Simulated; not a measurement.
# RaGe (CsCl type): response to moved atoms and strain

Aim: move atoms of RaGe (CsCl type) or strain its cell, and read the forces, the stress and the rise in energy. This structure was made by substitution into a known type, so it needn't be the compound's stable form.

Computed with an electronic-structure code (DFT PBEsol, scalar-relativistic, plane waves, PAW, unless a step's input says otherwise).

1 further run of the same task is left out (it didn't finish).

## 1. The system as given

Symmetry: Pm-3m, No. 221, cubic system. Conventional cell: a = 4.080 Å, b = 4.080 Å, c = 4.080 Å, α = 90.00°, β = 90.00°, γ = 90.00°. Ra (site symmetry m-3m) has 8 Ge at 3.53 Å as nearest neighbours. Ge (site symmetry m-3m) is surrounded by 8 Ra at 3.53 Å.

Structure file:

```
CELL_PARAMETERS angstrom
4.08040 0.00000 0.00000
0.00000 4.08040 0.00000
0.00000 0.00000 4.08040
ATOMIC_POSITIONS crystal
Ra 0.00000 0.00000 0.00000
Ge 0.50000 0.50000 0.50000
```

An earlier run at PBEsol left this cell at 33.969 Å³/atom and -0.01 GPa (8×8×8 mesh).

The changes: atom 2 (Ge) moved 0.08 Å along x; strain e1 = +0.01, atoms carried along.

## 2. Atom 2 (Ge) moved 0.08 Å along x

Input file input.yaml:

```yaml
crystal:
  lattice:
    - [4.08040428, 0.0, 0.0]
    - [0.0, 4.08040428, 0.0]
    - [0.0, 0.0, 4.08040428]
  atoms:
    - { symbol: Ra, position: [0.0, 0.0, 0.0] }
    - { symbol: Ge, position: [0.5196059004, 0.5, 0.5] }
basis:
  ecutwfc: 600
  ecutrho_ratio: 5
kpoints:
  mp_grid: { grid: [8, 8, 8] }
hamiltonian:
  xc: pbesol
scf:
  occupations: { method: gaussian, width: 0.05 }
output:
  forces: true
  stress: true
  eigenvalues: true
  write_density: true
  write_potential: true
  elf: true
  volumetric_format: npy
```

Started as:

```console
> dft run input.yaml --threads 4 --pin off --max-ram 4096MiB --backend cpu --events-out ev --progress --plain --runs-dir out
```

The log of the run, shortened:

```text
Warning: RAYON_NUM_THREADS=4 ignored (pool sized by the plan → 4); use --threads N
[...]
Pseudopotentials: kind: paw
Pseudopotential: Ra, paw, valence charge 20, recommended cutoff 540 eV (normal), Ra.paw
Pseudopotential: Ge, paw, valence charge 14, recommended cutoff 420 eV (normal), Ge.paw
Functional definition: PBEsol
[...]
Crystal: 2 atoms, lattice volume = 67.938 Å³
Basis set: ecut = 600 eV, 2301 PW (Γ), exchange–correlation on 80×80×80 points (8 copies of the dense FFT grid, shifted against one another)
Bands: 21, of which v1, the nominal top of the filled ones, is band 17 counted from 1 (16 counted from 0)
Symmetry: 8 space group operations
Space group: P4mm (ITA 99), of the structure as read, at distance tolerance 4.1e-5 Å
k-points: 75 of 512 (time reversal used)
[...]
SCF iter   1: F=—  HF=-19440.555346 eV  |F-HF|=—  |Δ(HF+E_count)|=         —  Δρ=4.94e-2  dr2=3.03e0  ethr=3.10e-3  ⟨swp⟩=8.1  Hψ=8982  notcnv=0
[...]
SCF iter   8: F=-19439.296070 eV  HF=-19439.296070 eV  |F-HF|=1.71e-10  |Δ(HF+E_count)|=   7.35e-8  Δρ=1.89e-6  dr2=2.28e-9  ethr=2.94e-10  ⟨swp⟩=11.7  Hψ=12979  notcnv=0
[...]
SCF converged after 8 iterations
Free energy (F): -19439.296070 eV
[...]
E sigma→0 (E₀):  -19439.295054 eV
Entropy (-TS):   -0.002031 eV (-1.016 meV/atom)
Fermi energy:    10.325170 eV
[...]
--- Forces (eV/Å), atoms counted from 1 ---
  atom   1  Ra     0.17318412     0.00000000     0.00000000
  atom   2  Ge    -0.17318467    -0.00000000     0.00000000
[...]
--- Stress (GPa, compression-positive) ---
        0.012040       0.000000       0.000000
        0.000000       0.037052       0.000000
        0.000000       0.000000       0.037052
  P = ⅓ Tr σ = 0.0287 GPa (0.287 kbar)
--- Band table (eV; the first three rows and the last of 75) ---
  k-point 0: bands = ["-53.3062", "-53.3061", "-53.2982", "-53.2982", "-53.2982", "-19.4496", "-13.7827", "-13.7825", "-13.7825", "-13.7774", "-13.7773", "-0.9200", "-0.9190", "-0.9190", "1.8375", "10.8789", "10.9468", "11.6252", "11.6252", "11.7095", "13.4802"]
[...]
```

Run time: 6 s. Hardware: 4 threads of Arm Neoverse V2, shared host; peak memory 0.52 GiB.

Read off: volume 33.969 Å³/atom, pressure 0.03 GPa, no gap.

Forces on the atoms, as numbers:

| atom | x (eV/Å) | y (eV/Å) | z (eV/Å) |
| --- | --- | --- | --- |
| Ra1 | 0.173 | 0.000 | 0.000 |
| Ge2 | -0.173 | 0.000 | 0.000 |

Density in a lattice plane of the grid's cell (edges 4.08 and 4.08 Å, at 0.000 of the third edge), which holds Ra.

Ten even steps from '0' (0.03 e/Å³) to '9' (41.03 e/Å³):
```
212100000000000000000121
221000000000000000000012
110000000000000000000001
000000000000000000000000
000000000000000000000000
000000000000000000000000
000000000000000000000000
000000000000000000000000
000000000000000000000000
000000000000000000000000
000000000000000000000000
000000000000000000000000
000000000000000000000000
000000000000000000000000
000000000000000000000000
000000000000000000000000
110000000000000000000001
221000000000000000000012
212100000000000000000121
932100000000000000000123
```
Columns run along the first of these edges and rows up along the second, over one cell in 24 and 20 even steps from the bottom left corner. Atoms in the plane (fractional): Ra at (0.00, 0.00).

ELF in the same plane.

Ten even steps from '0' (0.00) to '9' (0.71):
```
001479996210001269997410
114699985210001258999641
567999863110001136899976
999998742111111124789999
999986421111211112468999
888753211122322111235678
554321111233433221112344
111111112344444322111111
000001123445554432211000
000001123445555433211000
000001123445554432211000
111111112344444322111111
554321111233433221112344
888753211122322111235678
999986421111211112468999
999998742111111124789999
567999863110001136899976
114699985210001258999641
001479996210001269997410
000379996310001369997300
```
Columns run along the first of these edges and rows up along the second, over one cell in 24 and 20 even steps from the bottom left corner. Atoms in the plane (fractional): Ra at (0.00, 0.00).

Both are smooth fields of the valence electrons: close to the nuclei they are not physical.

The highest ELF values outside the cores: 0.62 beside Ge, off the lines to its neighbours, 1.4 Å from Ge.

ELF in the plane through atom 1 (Ra) and two of its nearest Ge neighbours, 7.2 Å on a side, that atom in the middle and its first bond to the right.

Ten even steps from ' ' (0.00) to '@' (0.71):
```
%%::::**##**--..  ::++####==..==@@@@==    ::%%@@**
%%--::**##++::      ==**##==..==@@@@--    ::%%@@**
##::::**%%**==::..--++####==..--%%@@%%**++##@@%%==
==..::++%%%%********##%%**--....==%%@@@@@@@@%%++::
....--++**%%%%%%####**==::..      ::==++++==::....
--==++++++++**++==::::::::....        ....::--==++
##%%%%##**==--....--++##%%%%**--..  ..--++**######
****##%%##==::..==%%@@@@@@@@@@@@==..::++%%##**++++
::--++**%%++::::##@@%%--..--%%@@##::::**##**--..  
    --**##++::--%%@@**      **@@%%--::**##++..    
    ==**##++::::##@@%%--..--%%@@##::::**##**--....
==++**##%%++::..==@@@@@@@@@@@@%%==..::**%%##**++++
########++--..  ..--**%%%%##**--....--++##%%%%%%##
**++--::....        ..::::::..::--==++++++****++==
::..::==++++==::      ..::--++**######**++==--::..
::==%%@@@@@@@@%%==....--**%%##******##%%##==::..==
==@@@@##++**%%@@%%--..==####++==--==++##%%==..::##
**@@%%::    --@@@@==::==##**--      --**##++::--%%
**@@%%::    ==@@@@==::++##**==      ==**##++::--%%
```
Atoms in the plane (Å from the middle): Ge (-1.3, 3.2), Ra (2.3, 3.4), Ge (3.5, 0.0), Ge (-3.6, -0.1), Ra (0.0, 0.0), Ge (1.2, -3.4), Ra (-2.3, -3.4).

## 3. Strain e1 = +0.01, atoms carried along

Input file input.yaml:

```yaml
crystal:
  lattice:
    - [4.1212083228, 0.0, 0.0]
    - [0.0, 4.08040428, 0.0]
    - [0.0, 0.0, 4.08040428]
  atoms:
    - { symbol: Ra, position: [0.0, 0.0, 0.0] }
    - { symbol: Ge, position: [0.5, 0.5, 0.5] }
basis:
  ecutwfc: 600
  ecutrho_ratio: 5
kpoints:
  mp_grid: { grid: [8, 8, 8] }
hamiltonian:
  xc: pbesol
scf:
  occupations: { method: gaussian, width: 0.05 }
output:
  forces: true
  stress: true
  eigenvalues: true
```

Started as:

```console
> dft run input.yaml --threads 4 --pin off --max-ram 4096MiB --backend cpu --events-out ev --progress --plain --runs-dir out
```

The log of the run, shortened:

```text
Warning: RAYON_NUM_THREADS=4 ignored (pool sized by the plan → 4); use --threads N
[...]
[... 4 set-up lines as earlier in the session ...]
[...]
Crystal: 2 atoms, lattice volume = 68.617 Å³
Basis set: ecut = 600 eV, 2309 PW (Γ), exchange–correlation on 80×80×80 points (8 copies of the dense FFT grid, shifted against one another)
Bands: 21, of which v1, the nominal top of the filled ones, is band 17 counted from 1 (16 counted from 0)
Symmetry: 16 space group operations
Space group: P4/mmm (ITA 123), of the structure as read, at distance tolerance 4.1e-5 Å
k-points: 75 of 512
[...]
SCF iter   1: F=—  HF=-19440.566179 eV  |F-HF|=—  |Δ(HF+E_count)|=         —  Δρ=4.92e-2  dr2=3.05e0  ethr=3.10e-3  ⟨swp⟩=8.0  Hψ=8934  notcnv=0
[...]
SCF iter   8: F=-19439.302247 eV  HF=-19439.302247 eV  |F-HF|=2.39e-9  |Δ(HF+E_count)|=   1.71e-8  Δρ=8.09e-6  dr2=5.77e-8  ethr=2.94e-10  ⟨swp⟩=7.5  Hψ=8375  notcnv=0
[...]
SCF converged after 8 iterations
Free energy (F): -19439.302247 eV
[...]
E sigma→0 (E₀):  -19439.301283 eV
Entropy (-TS):   -0.001928 eV (-0.964 meV/atom)
Fermi energy:    10.198256 eV
[...]
--- Forces (eV/Å), atoms counted from 1 ---
  atom   1  Ra     0.00000000     0.00000000     0.00000000
  atom   2  Ge     0.00000000    -0.00000000     0.00000000
[...]
--- Stress (GPa, compression-positive) ---
       -0.334545      -0.000000       0.000000
       -0.000000      -0.309984       0.000000
        0.000000       0.000000      -0.309984
  P = ⅓ Tr σ = -0.3182 GPa (-3.182 kbar)
--- Band table (eV; the first three rows and the last of 75) ---
  k-point 0: bands = ["-53.4574", "-53.4545", "-53.4494", "-53.4474", "-53.4474", "-19.5925", "-13.9118", "-13.9083", "-13.9083", "-13.9068", "-13.9017", "-1.0846", "-1.0539", "-1.0539", "1.7346", "10.8265", "10.8474", "11.4284", "11.5117", "11.5117", "13.2768"]
[...]
```

Wall time 2.8 s (4 threads of Arm Neoverse V2, shared host); peak memory 0.57 GiB.

Read off: volume 34.308 Å³/atom, pressure -0.32 GPa, a metal on this mesh.

## 4. Results

| change | change of free energy (meV/atom) | largest force (eV/Å) | largest change of stress (GPa) |
| --- | --- | --- | --- |
| atom 2 (Ge) moved 0.08 Å along x | 3.47 | 0.173 | 0.05 |
| strain e1 = +0.01, atoms carried along | 0.38 | 0.000 | 0.32 |

Moving atom 2 by 0.08 Å meets a restoring force of 0.173 eV/Å along the move, a force constant of about 2.2 eV/Å². The strain e1 = +0.01 changes that stress component by -0.32 GPa (compression positive), a ratio of 32 GPa; that is a secant over a finite strain with the atoms carried along, not the elastic constant. No change lowers the energy by more than 0.5 meV/atom; other distortions weren't tried. Spin–orbit coupling is left out, though the cell holds Ra; in elements this heavy it can shift levels and gaps by tenths of an eV.
